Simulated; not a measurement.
The first iterations of a band of a periodic cell of 26 atoms, Ti₄ClO₈ (surface TiO2(110), adsorbate Cl2).

Theory: DFT PBEsol, scalar-relativistic, plane waves, PAW. Settings: PAW set soft_1, cutoff 420 eV, k mesh 2x2x1, gaussian smearing 0.02 eV, no spin polarisation.

| Item | Value |
| --- | --- |
| movable images | 4 |
| climbing image | from the first iteration |
| spring | 5.0 eV/Å² |
| optimiser | quadratic models (default) |
| start path | default |
| force threshold | 0.05 eV/Å |
| iteration limit | 15 |
| end points | relaxed |
| atoms held | 1, 2, 4, 5, 6, 13, 14, 16, 17, 18 |

Image 0:

```xyz
26
Lattice="6.5205 0.0000 0.0000 0.0000 5.9464 0.0000 0.0000 0.0000 16.2510" Properties=species:S:1:pos:R:3
Ti 0.000 0.000 1.000
Ti 3.260 1.487 1.000
O -0.005 0.009 2.745
O 1.270 1.487 1.000
O 3.260 0.000 2.270
O 5.251 1.487 1.000
Ti 3.238 0.002 4.499
Ti -0.030 1.492 4.345
O 3.266 -0.182 6.214
O 4.526 1.511 4.235
O 6.513 -0.006 5.355
O 1.986 1.521 4.272
Ti 0.000 2.973 1.000
Ti 3.260 4.460 1.000
O -0.003 2.963 2.743
O 1.270 4.460 1.000
O 3.260 2.973 2.270
O 5.251 4.460 1.000
Ti 3.247 2.986 4.323
Ti 0.002 4.460 4.320
O 3.188 3.114 6.292
O 4.528 4.424 4.205
O 6.510 2.982 5.361
O 1.967 4.436 4.157
Cl 3.939 4.179 7.187
Cl 4.907 2.770 8.561
```

Image 5:

Only the atoms that move by more than 0.05 Å are listed.
```
Ti7 3.311 0.000 4.584
Ti8 0.044 1.558 4.255
O9 3.383 0.000 6.209
O10 4.585 1.540 4.190
O11 6.416 0.000 5.477
O12 1.932 1.498 4.244
Ti19 3.309 2.973 4.423
Ti20 0.044 4.388 4.255
O21 3.294 2.973 6.233
O22 4.585 4.406 4.189
O24 1.932 4.448 4.244
Cl25 6.958 5.946 7.046
Cl26 4.268 2.971 7.525
```

| iteration | highest image above the first end (eV) | largest band force component (eV/Å) |
| --- | --- | --- |
| 1 | 3.422 | 3.612 |
| 2 | 2.948 | 2.698 |
| 3 | 2.438 | 1.449 |
| 4 | 2.053 | 3.034 |
| 5 | 1.938 | 1.667 |

Question: Does the band converge within its limit, and where does its top end?

Answer: It did not converge within its limit. It ended after 15 iterations with the highest image 1.336 eV above the first end. The band didn't meet its force threshold, so its energies are provisional: the largest band force was still 1.48 eV/Å, and over the last iterations the top moved between 1.34 and 1.49 eV. Neighbouring images lie up to 1.8 Å apart, so the band is torn or far too coarse. Inner images lie below an end point, which means an intermediate or an end that isn't the lowest structure nearby. Limits of this set-up: coarse k mesh, thin slab, slab without dipole correction, no dispersion correction for a molecule that may bind weakly, PAW files made for another functional.

Time of the run: 20 min on 2 threads of Arm Neoverse V2, with other jobs on the host, peak memory 2 GiB.
